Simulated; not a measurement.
# RbAl: what a guessed cell relaxes into, part 2 of 2

The task: take a trial cell of RbAl to zero force and stress.

DFT PBE, scalar-relativistic, plane waves, PAW. Earlier steps stand in the parts before.

## 4. Final relaxation

The end of the coarse run is made exact in the group found at a tolerance of 0.06 Å and reduced to its primitive cell.

The input, input.yaml:

```yaml
crystal:
  lattice:
    - [5.2182195662, 0.0, 0.0]
    - [0.0, 5.2182195662, 0.0]
    - [0.0, 0.0, 3.0366102225]
  atoms:
    - { symbol: Rb, position: [0.5, 0.5, 0.5] }
    - { symbol: Al, position: [0.0, 0.0, 0.5] }
basis:
  ecutwfc: 420
kpoints:
  mp_grid: { grid: [12, 12, 18] }
hamiltonian:
  xc: pbe
scf:
  occupations: { method: gaussian, width: 0.1 }
output:
  forces: true
  stress: true
  eigenvalues: true
relax:
  adjacent_minimum: "off"
  f_tol: 0.01
  max_steps: 80
  cell: { stress_tol: 0.05 }
```

On the command line:

```console
dft run input.yaml --threads 1 --pin off --max-ram 2048MiB --backend cpu --events-out ev --progress --plain --runs-dir out
```

The program printed:

```text
Warning: RAYON_NUM_THREADS=1 ignored (pool sized by the plan → 1); use --threads N
Engine: dft, aarch64-unknown-linux-gnu
Pseudopotentials: kind: paw
Pseudopotential: Rb, paw, valence charge 9, recommended cutoff 420 eV (normal), Rb.paw
Pseudopotential: Al, paw, valence charge 3, recommended cutoff 420 eV (normal), Al.paw
Functional definition: PBE
  parameter kappa = 0.804
  parameter beta = 0.06672455060314922
  exchange = pbe_x(kappa = kappa, mu = beta*pi^2/3)
  correlation = pbe_c(beta = beta)
Crystal: 2 atoms, lattice volume = 82.686 Å³
Basis set: ecut = 420 eV, 1595 PW (Γ), exchange–correlation on 72×72×48 points (8 copies of the dense FFT grid, shifted against one another)
Bands: 10, of which v1, the nominal top of the filled ones, is band 6 counted from 1 (5 counted from 0)
Symmetry: 16 space group operations
Space group: P4/mmm (ITA 123), of the structure as read, at distance tolerance 4.4e-5 Å
k-points: 280 of 2592
Non-local potential: Rb, projectors of the file, l = 0: 3, l = 1: 2, l = 2: 2
Non-local potential: Al, projectors of the file, l = 0: 2, l = 1: 2, l = 2: 1
PAW form: soft (Blöchl's): semilocal exchange-correlation on the pseudo side does not see the compensation charge
PAW one-centre angular grid: Rb, 110 points (default); XC on 64 Gauss nodes
PAW one-centre angular grid: Al, 110 points (default); XC on 64 Gauss nodes
Initial density: superposition of atomic densities (neutral atoms: chi_scale 0, normalization atom), corrected by the library's trained network
Initial wavefunctions: pseudopotential atomic-orbital guess
Functional: x = pbe(κ = 0.804, μ = 0.2195149727645171), c = pbe(β = 0.06672455060314922)
SCF iter   1: F=—  HF=-3803.419939 eV  |F-HF|=—  |Δ(HF+E_count)|=         —  Δρ=1.70e-3  dr2=4.76e-3  ethr=1.77e-3  ⟨swp⟩=7.7  Hψ=22725  notcnv=0
preconditioner: auto → none  [metal: Δε(μ)=0.008 eV  Ē_g=5.032 eV  σ=0.100 eV  W_gap=0.04  n_scr=8 (ndim 8)  ℏωp=8.2 eV  f_vac=0.000  D(μ)=1.79/eV (n_scr^D=8)  sad-step TF]
SCF iter   2: F=—  HF=-3803.420442 eV  |F-HF|=—  |Δ(HF+E_count)|=   5.03e-4  Δρ=1.15e-3  dr2=2.49e-3  ethr=3.97e-5  ⟨swp⟩=2.1  Hψ=6015  notcnv=0  defer=1
SCF iter   3: F=—  HF=-3803.420940 eV  |F-HF|=—  |Δ(HF+E_count)|=   4.98e-4  Δρ=3.84e-4  dr2=2.69e-4  ethr=2.07e-5  ⟨swp⟩=2.0  Hψ=3373  notcnv=0  defer=1
SCF iter   4: F=—  HF=-3803.420908 eV  |F-HF|=—  |Δ(HF+E_count)|=   3.22e-5  Δρ=1.63e-4  dr2=2.28e-5  ethr=2.24e-6  ⟨swp⟩=2.5  Hψ=4210  notcnv=0  defer=1
SCF iter   5: F=—  HF=-3803.420914 eV  |F-HF|=—  |Δ(HF+E_count)|=   6.49e-6  Δρ=5.73e-5  dr2=2.24e-6  ethr=1.90e-7  ⟨swp⟩=2.2  Hψ=4347  notcnv=0  defer=1
SCF iter   6: F=—  HF=-3803.420913 eV  |F-HF|=—  |Δ(HF+E_count)|=   8.43e-7  Δρ=1.35e-5  dr2=2.12e-7  ethr=1.87e-8  ⟨swp⟩=2.3  Hψ=4352  notcnv=0  defer=1
SCF iter   7: F=-3803.420913 eV  HF=-3803.420913 eV  |F-HF|=2.93e-9  |Δ(HF+E_count)|=   5.70e-8  Δρ=2.50e-6  dr2=5.46e-9  ethr=8.33e-10  ⟨swp⟩=5.7  Hψ=14530  notcnv=0
SCF 1 converged in 7 iterations: F = -3803.420913 eV  dr2 = 5.46e-9
relax step   1: F+E_penalty+E_count = -3803.42091334 eV  Δ(F+E_penalty+E_count) = +0.000e0 eV  max|allowed force component| = 4.437e-29 eV/Å  Δτ_max = 0.0000 Å  P = +0.159 GPa  Ω = 82.686 Å³  (7 SCF iters, dr2 threshold 1.00e-7 eV, accepted)
Crystal: 2 atoms, lattice volume = 82.891 Å³
Initial density: handed on by an earlier stage of this run
Initial wavefunctions: those handed on with the density
iter 1 solved again at ethr=8.63e-7 eV; its pass at ethr=3.10e-3 eV (dr2=1.04e-4 eV) is discarded
SCF iter   1: F=—  HF=-3803.422771 eV  |F-HF|=—  |Δ(HF+E_count)|=         —  Δρ=1.19e-4  dr2=1.84e-5  ethr=8.63e-7  ⟨swp⟩=3.0  Hψ=24078  notcnv=0
preconditioner: auto → none  [metal: Δε(μ)=0.003 eV  Ē_g=5.031 eV  σ=0.100 eV  W_gap=0.02  n_scr=8 (ndim 8)  ℏωp=8.2 eV  f_vac=0.000  D(μ)=2.02/eV (n_scr^D=10)]
SCF iter   2: F=—  HF=-3803.422766 eV  |F-HF|=—  |Δ(HF+E_count)|=   4.50e-6  Δρ=5.24e-5  dr2=2.75e-6  ethr=1.53e-7  ⟨swp⟩=2.3  Hψ=3877  notcnv=0
SCF iter   3: F=—  HF=-3803.422767 eV  |F-HF|=—  |Δ(HF+E_count)|=   7.35e-7  Δρ=1.26e-5  dr2=2.27e-7  ethr=2.29e-8  ⟨swp⟩=2.4  Hψ=4371  notcnv=0
SCF iter   4: F=-3803.422767 eV  HF=-3803.422767 eV  |F-HF|=4.58e-9  |Δ(HF+E_count)|=   6.95e-8  Δρ=3.28e-6  dr2=9.31e-9  ethr=1.67e-9  ⟨swp⟩=6.5  Hψ=14844  notcnv=0
SCF 2 converged in 4 iterations: F = -3803.422767 eV  dr2 = 9.31e-9
relax step   2: F+E_penalty+E_count = -3803.42276721 eV  Δ(F+E_penalty+E_count) = -1.854e-3 eV  max|allowed force component| = 5.497e-30 eV/Å  Δτ_max = 0.0000 Å  P = +0.122 GPa  Ω = 82.891 Å³  energy of the carried Pulay correction = -9.921e-6 eV  (4 SCF iters, dr2 threshold 2.00e-7 eV, accepted)
Crystal: 2 atoms, lattice volume = 83.508 Å³
Basis set: ecut = 420 eV, 1603 PW (Γ), exchange–correlation on 72×72×48 points (8 copies of the dense FFT grid, shifted against one another)
iter 1 solved again at ethr=6.75e-7 eV; its pass at ethr=3.10e-3 eV (dr2=8.10e-5 eV) is discarded
SCF iter   1: F=—  HF=-3803.425301 eV  |F-HF|=—  |Δ(HF+E_count)|=         —  Δρ=2.90e-4  dr2=8.42e-5  ethr=6.75e-7  ⟨swp⟩=3.6  Hψ=27301  notcnv=0
preconditioner: auto → none  [metal: Δε(μ)=0.013 eV  Ē_g=5.008 eV  σ=0.100 eV  W_gap=0.07  n_scr=8 (ndim 8)  ℏωp=8.1 eV  f_vac=0.000  D(μ)=2.25/eV (n_scr^D=10)]
SCF iter   2: F=—  HF=-3803.425300 eV  |F-HF|=—  |Δ(HF+E_count)|=   1.16e-6  Δρ=1.33e-4  dr2=1.70e-5  ethr=6.75e-7  ⟨swp⟩=1.6  Hψ=3099  notcnv=0
SCF iter   3: F=—  HF=-3803.425308 eV  |F-HF|=—  |Δ(HF+E_count)|=   8.16e-6  Δρ=3.00e-5  dr2=1.36e-6  ethr=1.42e-7  ⟨swp⟩=2.6  Hψ=4076  notcnv=0
SCF iter   4: F=-3803.425308 eV  HF=-3803.425308 eV  |F-HF|=1.04e-9  |Δ(HF+E_count)|=   1.96e-8  Δρ=6.78e-6  dr2=4.67e-8  ethr=1.67e-9  ⟨swp⟩=6.9  Hψ=16296  notcnv=0
SCF 3 converged in 4 iterations: F = -3803.425308 eV  dr2 = 4.67e-8
relax step   3: F+E_penalty+E_count = -3803.42530782 eV  Δ(F+E_penalty+E_count) = -2.541e-3 eV  max|allowed force component| = 1.292e-29 eV/Å  Δτ_max = 0.0000 Å  P = +0.052 GPa  Ω = 83.508 Å³  energy of the carried Pulay correction = -4.045e-5 eV  (4 SCF iters, dr2 threshold 2.00e-7 eV, accepted)
Crystal: 2 atoms, lattice volume = 85.342 Å³
Basis set: ecut = 420 eV, 1651 PW (Γ), exchange–correlation on 72×72×48 points (8 copies of the dense FFT grid, shifted against one another)
iter 1 solved again at ethr=1.53e-6 eV; its pass at ethr=3.10e-3 eV (dr2=1.84e-4 eV) is discarded
SCF iter   1: F=—  HF=-3803.425116 eV  |F-HF|=—  |Δ(HF+E_count)|=         —  Δρ=3.94e-4  dr2=1.71e-4  ethr=1.53e-6  ⟨swp⟩=3.6  Hψ=26971  notcnv=0
preconditioner: auto → none  [metal: Δε(μ)=0.000 eV  Ē_g=4.946 eV  σ=0.100 eV  W_gap=0.00  n_scr=8 (ndim 8)  ℏωp=8.0 eV  f_vac=0.000  D(μ)=2.16/eV (n_scr^D=10)]
SCF iter   2: F=—  HF=-3803.425125 eV  |F-HF|=—  |Δ(HF+E_count)|=   8.51e-6  Δρ=1.74e-4  dr2=2.95e-5  ethr=1.43e-6  ⟨swp⟩=1.8  Hψ=3115  notcnv=0
SCF iter   3: F=—  HF=-3803.425129 eV  |F-HF|=—  |Δ(HF+E_count)|=   3.95e-6  Δρ=4.67e-5  dr2=2.82e-6  ethr=2.46e-7  ⟨swp⟩=2.7  Hψ=4113  notcnv=0
SCF iter   4: F=-3803.425129 eV  HF=-3803.425129 eV  |F-HF|=2.16e-9  |Δ(HF+E_count)|=   6.96e-7  Δρ=8.34e-6  dr2=8.23e-8  ethr=7.82e-10  ⟨swp⟩=5.1  Hψ=16828  notcnv=0
SCF 4 converged in 4 iterations: F = -3803.425129 eV  dr2 = 8.23e-8
relax step   4: F+E_penalty+E_count = -3803.42512946 eV  Δ(F+E_penalty+E_count) = +1.784e-4 eV  max|allowed force component| = 1.279e-29 eV/Å  Δτ_max = 0.0000 Å  P = -0.153 GPa  Ω = 85.342 Å³  energy of the carried Pulay correction = -1.361e-4 eV  (4 SCF iters, dr2 threshold 9.39e-8 eV, rejected (line search))
Crystal: 2 atoms, lattice volume = 84.096 Å³
Basis set: ecut = 420 eV, 1643 PW (Γ), exchange–correlation on 72×72×48 points (8 copies of the dense FFT grid, shifted against one another)
iter 1 solved again at ethr=1.15e-6 eV; its pass at ethr=3.10e-3 eV (dr2=1.38e-4 eV) is discarded
SCF iter   1: F=—  HF=-3803.425837 eV  |F-HF|=—  |Δ(HF+E_count)|=         —  Δρ=1.91e-4  dr2=3.81e-5  ethr=1.15e-6  ⟨swp⟩=3.4  Hψ=25082  notcnv=0
preconditioner: auto → none  [metal: Δε(μ)=0.009 eV  Ē_g=4.984 eV  σ=0.100 eV  W_gap=0.05  n_scr=8 (ndim 8)  ℏωp=8.1 eV  f_vac=0.000  D(μ)=2.23/eV (n_scr^D=10)]
SCF iter   2: F=—  HF=-3803.425826 eV  |F-HF|=—  |Δ(HF+E_count)|=   1.13e-5  Δρ=8.51e-5  dr2=6.95e-6  ethr=3.17e-7  ⟨swp⟩=1.9  Hψ=3678  notcnv=0
SCF iter   3: F=—  HF=-3803.425830 eV  |F-HF|=—  |Δ(HF+E_count)|=   3.46e-6  Δρ=1.87e-5  dr2=4.76e-7  ethr=5.79e-8  ⟨swp⟩=2.7  Hψ=4312  notcnv=0
SCF iter   4: F=—  HF=-3803.425832 eV  |F-HF|=—  |Δ(HF+E_count)|=   2.30e-6  Δρ=3.74e-6  dr2=2.05e-8  ethr=3.97e-9  ⟨swp⟩=2.1  Hψ=3451  notcnv=0
SCF iter   5: F=—  HF=-3803.425832 eV  |F-HF|=—  |Δ(HF+E_count)|=   2.81e-9  Δρ=8.40e-7  dr2=5.62e-10  ethr=1.71e-10  ⟨swp⟩=2.6  Hψ=4261  notcnv=0
SCF iter   6: F=-3803.425832 eV  HF=-3803.425832 eV  |F-HF|=1.55e-11  |Δ(HF+E_count)|=  6.12e-10  Δρ=1.14e-7  dr2=1.19e-11  ethr=1.00e-12  ⟨swp⟩=5.0  Hψ=14830  notcnv=0
SCF 5 converged in 6 iterations: F = -3803.425832 eV  dr2 = 1.19e-11
relax step   5: F+E_penalty+E_count = -3803.42583180 eV  Δ(F+E_penalty+E_count) = -5.240e-4 eV  max|allowed force component| = 1.302e-29 eV/Å  Δτ_max = 0.0000 Å  P = -0.008 GPa  Ω = 84.096 Å³  energy of the carried Pulay correction = -7.046e-5 eV  (6 SCF iters, accepted)
Initial wavefunctions: pseudopotential atomic-orbital guess (no wavefunctions were taken with the density)
iter 1 solved again at ethr=2.28e-6 eV; its pass at ethr=3.10e-3 eV (dr2=2.73e-4 eV) is discarded
SCF iter   1: F=—  HF=-3803.425940 eV  |F-HF|=—  |Δ(HF+E_count)|=         —  Δρ=1.24e-5  dr2=1.80e-8  ethr=2.28e-6  ⟨swp⟩=3.4  Hψ=30534  notcnv=0
eigensolver tolerance schedule: the retry pair's looser diagonalisation over-reported the residual by 15204.79 of it (diagonalisation noise at an unbounded share of the residual, at the tolerance the schedule requests for it); recorded, not acted on — ethr = c·dr2/N_el stays at c = 1.0e-1
preconditioner: auto → none  [metal: Δε(μ)=0.010 eV  Ē_g=4.985 eV  σ=0.100 eV  W_gap=0.05  n_scr=8 (ndim 8)  ℏωp=8.1 eV  f_vac=0.000  D(μ)=2.23/eV (n_scr^D=10)]
SCF iter   2: F=—  HF=-3803.425929 eV  |F-HF|=—  |Δ(HF+E_count)|=   1.08e-5  Δρ=6.00e-6  dr2=4.65e-9  ethr=1.50e-10  ⟨swp⟩=3.6  Hψ=6462  notcnv=0
SCF iter   3: F=—  HF=-3803.425930 eV  |F-HF|=—  |Δ(HF+E_count)|=   1.02e-7  Δρ=3.04e-6  dr2=7.34e-10  ethr=3.87e-11  ⟨swp⟩=2.0  Hψ=3421  notcnv=0
SCF iter   4: F=—  HF=-3803.425930 eV  |F-HF|=—  |Δ(HF+E_count)|=   3.32e-8  Δρ=8.59e-7  dr2=6.19e-11  ethr=6.12e-12  ⟨swp⟩=2.3  Hψ=4347  notcnv=0
SCF iter   5: F=-3803.425930 eV  HF=-3803.425930 eV  |F-HF|=7.32e-11  |Δ(HF+E_count)|=   2.70e-9  Δρ=1.69e-7  dr2=6.88e-12  ethr=1.00e-12  ⟨swp⟩=6.7  Hψ=13899  notcnv=0
SCF 6 converged in 5 iterations: F = -3803.425930 eV  dr2 = 6.88e-12
relax step   6: F+E_penalty+E_count = -3803.42592958 eV  Δ(F+E_penalty+E_count) = -9.778e-5 eV  max|allowed force component| = 1.321e-29 eV/Å  Δτ_max = 0.0000 Å  P = -0.006 GPa  Ω = 84.096 Å³  stress off target by 2.63e-2 GPa  SCF on the basis re-selected at this cell (its energy is not comparable with the rows above)  (5 SCF iters)
basis re-selected at this cell: Δ(F+E_penalty+E_count) = -9.778e-5 eV, ΔP = +0.001 GPa vs the last step (what re-selecting the basis moved, of the pressure what is left beyond the Pulay correction that the steps carried, after the strain that the cell walked since its last selection, with what the two solves' SCF thresholds leave and, on support functions, any second-order correction that the steps lacked; it is no measure of the basis error at this ecutwfc). This SCF's stress stands 2.63e-2 GPa from its target on what of the cell is left free (relax.cell.stress_tol is 5.00e-2 GPa) and its largest allowed force component is 1.32e-29 eV/Å (relax.f_tol is 1.00e-2 eV/Å): within both
SCF converged after 5 iterations
Free energy (F): -3803.425930 eV
Harris-Foulkes:  -3803.425930 eV  (|F-HF|=7.32e-11)
Internal energy: -3803.414799 eV  (E = F + TS)
E sigma→0 (E₀):  -3803.420364 eV
Entropy (-TS):   -0.011130 eV (-5.565 meV/atom)
Fermi energy:    3.630104 eV
--- Per-component energies (eV) ---
  E_band       = -99.396609
  E_kinetic    = 210.510366
  E_local      = -665.926486  (includes V_loc(G=0)·N_el)
  E_nonlocal   = 184.608598
  E_hartree    = 186.826583
  E_xc         = -167.273077
  E_vxc        = -161.797083  (∫ρ·V_xc dr)
  E_paw        = -3085.106832  (= ΣΔE_a)
  E_vpaw       = -40.445164  (= ΣTr[D̂ρ^β])
  E_aug_tail   = -0.000003  (compensation charges beyond the density's cutoff)
  E_ewald      = -467.053948
  E_smearing   = -0.011130  (= −TS)
  E_closure    = -0.000000  (closes the sum)
  Σ components = -3803.425930   (vs F -3803.425930, Δ=0.00e0)
--- Forces (eV/Å), atoms counted from 1 ---
  atom   1  Rb     0.00000000     0.00000000     0.00000000
  atom   2  Al    -0.00000000    -0.00000000     0.00000000
  max |Σ_I F_I| component: 2.41e-29 eV/Å
--- Stress (GPa, compression-positive) ---
       -0.022862      -0.000000       0.000000
       -0.000000      -0.022862       0.000000
        0.000000       0.000000       0.026340
  P = ⅓ Tr σ = -0.0065 GPa (-0.065 kbar)
--- Band table (eV; the first three rows and the last of 280) ---
  k-point 0: bands = ["-25.0855", "-9.0928", "-9.0928", "-8.0730", "-2.1196", "4.1400", "4.1400", "4.9244", "5.3516", "7.2083"]
  k-point 1: bands = ["-25.0759", "-9.0823", "-9.0823", "-8.1584", "-2.0718", "4.1767", "4.1767", "4.9684", "5.4623", "7.2894"]
  k-point 2: bands = ["-25.0481", "-9.0519", "-9.0519", "-8.3966", "-1.9297", "4.2859", "4.2859", "5.1000", "5.7588", "7.4407"]
  k-point 279: bands = ["-24.7473", "-10.3777", "-8.7556", "-8.7556", "1.4638", "2.7415", "5.0557", "5.0557", "5.6106", "5.6106"]
--- Relaxed structure (5 steps of the walk, 4 accepted, 1 SCFs on fresh bases) ---
  F+E_penalty+E_count = -3803.42592958 eV   max|allowed force component| = 1.321e-29 eV/Å   (the final SCF, on the basis selected at the relaxed cell)
  cell:  # Å, volume = 84.0963 Å³
    - [5.186845952905074, 5.76711034015457e-35, 0.0]
    - [5.76711034015457e-35, 5.186845952905074, 0.0]
    - [0.0, 0.0, 3.1258649544749693]
  atoms:
    - { symbol: Rb, position: [0.49999999999999994, 0.49999999999999994, 0.4999999999999999] }
    - { symbol: Al, position: [-1.8396230639152074e-34, -2.5737787947340145e-85, 0.4999999999999999] }
```

It took 2.5 min on 1 thread of Arm Neoverse N1, shared host; peak memory 0.57 GiB.

Relaxation path:

| step | energy from step 1 (eV/cell) | largest force component (eV/Å) | pressure (GPa) | volume (Å³) |
| --- | --- | --- | --- | --- |
| 1 | 0.0000 | 0.0000 | 0.16 | 82.69 |
| 2 | -0.0019 | 0.0000 | 0.12 | 82.89 |
| 3 | -0.0044 | 0.0000 | 0.05 | 83.51 |
| 4 | -0.0042 | 0.0000 | -0.15 | 85.34 |
| 5 | -0.0049 | 0.0000 | -0.01 | 84.10 |
| 6 | -0.0050 | 0.0000 | -0.01 | 84.10 |

Step 1 is the start. Step 6 repeats the geometry before it on a plane-wave basis chosen anew for that cell, so its energy need not be comparable with the rows above. Step 4 was tried and not accepted.

|  | before | after | change |
| --- | --- | --- | --- |
| a (Å) | 5.218 | 5.187 | -0.6 % |
| b (Å) | 5.218 | 5.187 | -0.6 % |
| c (Å) | 3.037 | 3.126 | +2.9 % |
| volume (Å³/atom) | 41.34 | 42.05 | +1.7 % |
| shortest distance (Å) | 3.037 | 3.126 | +2.9 % |
| space group (0.01 Å) | P4/mmm | P4/mmm | same |

Forces and stress were held to the start's 16 operations: a distortion of lower symmetry was not tested.

## 5. Changed: xc_grid 1, scf.algorithm density_mixing

The input, input.yaml:

```yaml
crystal:
  lattice:
    - [5.1868459529, 0.0, 0.0]
    - [0.0, 5.1868459529, 0.0]
    - [0.0, 0.0, 3.1258649545]
  atoms:
    - { symbol: Rb, position: [0.5, 0.5, 0.5] }
    - { symbol: Al, position: [0.0, 0.0, 0.5] }
basis:
  ecutwfc: 420
  xc_grid: 1
kpoints:
  mp_grid: { grid: [12, 12, 18] }
hamiltonian:
  xc: pbe
scf:
  occupations: { method: gaussian, width: 0.1 }
  algorithm: density_mixing
output:
  forces: true
  eigenvalues: true
  stress: true
```

On the command line:

```console
dft run input.yaml --threads 1 --pin off --max-ram 2048MiB --backend cpu --events-out ev --progress --plain --runs-dir out
```

The program printed (excerpt; [...] marks lines left out):

```text
Warning: RAYON_NUM_THREADS=1 ignored (pool sized by the plan → 1); use --threads N
[...]
[... 4 set-up lines as earlier in the session ...]
[...]
Crystal: 2 atoms, lattice volume = 84.096 Å³
Basis set: ecut = 420 eV, 1643 PW (Γ)
Bands: 10, of which v1, the nominal top of the filled ones, is band 6 counted from 1 (5 counted from 0)
[... 2 set-up lines as earlier in the session ...]
k-points: 280 of 2592
[...]
SCF iter   1: F=—  HF=-3803.423898 eV  |F-HF|=—  |Δ(HF+E_count)|=         —  Δρ=1.36e-3  dr2=2.72e-3  ethr=1.77e-3  ⟨swp⟩=7.7  Hψ=22533  notcnv=0
[...]
SCF iter   6: F=-3803.425963 eV  HF=-3803.425963 eV  |F-HF|=3.46e-8  |Δ(HF+E_count)|=   4.17e-7  Δρ=1.03e-5  dr2=8.74e-8  ethr=8.33e-10  ⟨swp⟩=5.3  Hψ=17794  notcnv=0
[...]
SCF converged after 6 iterations
Free energy (F): -3803.425963 eV
[...]
E sigma→0 (E₀):  -3803.420398 eV
Entropy (-TS):   -0.011130 eV (-5.565 meV/atom)
Fermi energy:    3.630242 eV
[...]
--- Forces (eV/Å), atoms counted from 1 ---
  atom   1  Rb    -0.00000000     0.00000000     0.00000000
  atom   2  Al    -0.00000000    -0.00000000     0.00000000
[...]
--- Stress (GPa, compression-positive) ---
       -0.022834       0.000000       0.000000
        0.000000      -0.022834       0.000000
        0.000000       0.000000       0.026581
  P = ⅓ Tr σ = -0.0064 GPa (-0.064 kbar)
--- Band table (eV; the first three rows and the last of 280) ---
  k-point 0: bands = ["-25.0857", "-9.0929", "-9.0929", "-8.0735", "-2.1194", "4.1402", "4.1402", "4.9244", "5.3519", "7.2086"]
[...]
```

Wall time 22 s (1 thread of Arm Neoverse N1, shared host); peak memory 0.48 GiB.

```csv
run,ending,energy change,pressure (GPa),gap (eV),force (eV/Å),cycles,time
step 4,converged,0,0.0,0.00,0.00,-,2.5 min
variant,converged,0.0 meV/atom,0.0,0.00,0.00,6,22 s
```

Changing the numerical grids and solver leaves the energy as it was (0.0 meV/atom).

## 6. What came out

What follows sums up all 2 parts. Changes of volume or cell count from the first structure of part 1.

| quantity | value |
| --- | --- |
| symmetry at the end (tolerance 0.05 Å) | space group P4/mmm (No. 123) |
| conventional cell | a = 5.187 Å, b = 5.187 Å, c = 3.126 Å, α = 90.00°, β = 90.00°, γ = 90.00° |
| volume | 42.05 Å³/atom |
| energy over the elements | +0.72 eV/atom |
| gap on the mesh | none (metal) |

The space group P4/mmm (No. 123) is kept, and the volume per atom grows by 35.8 % from the first guess. The formation energy is positive, so the separate elements lie lower. No finished test with a distortion of lower symmetry is shown, so the end may be a saddle point.
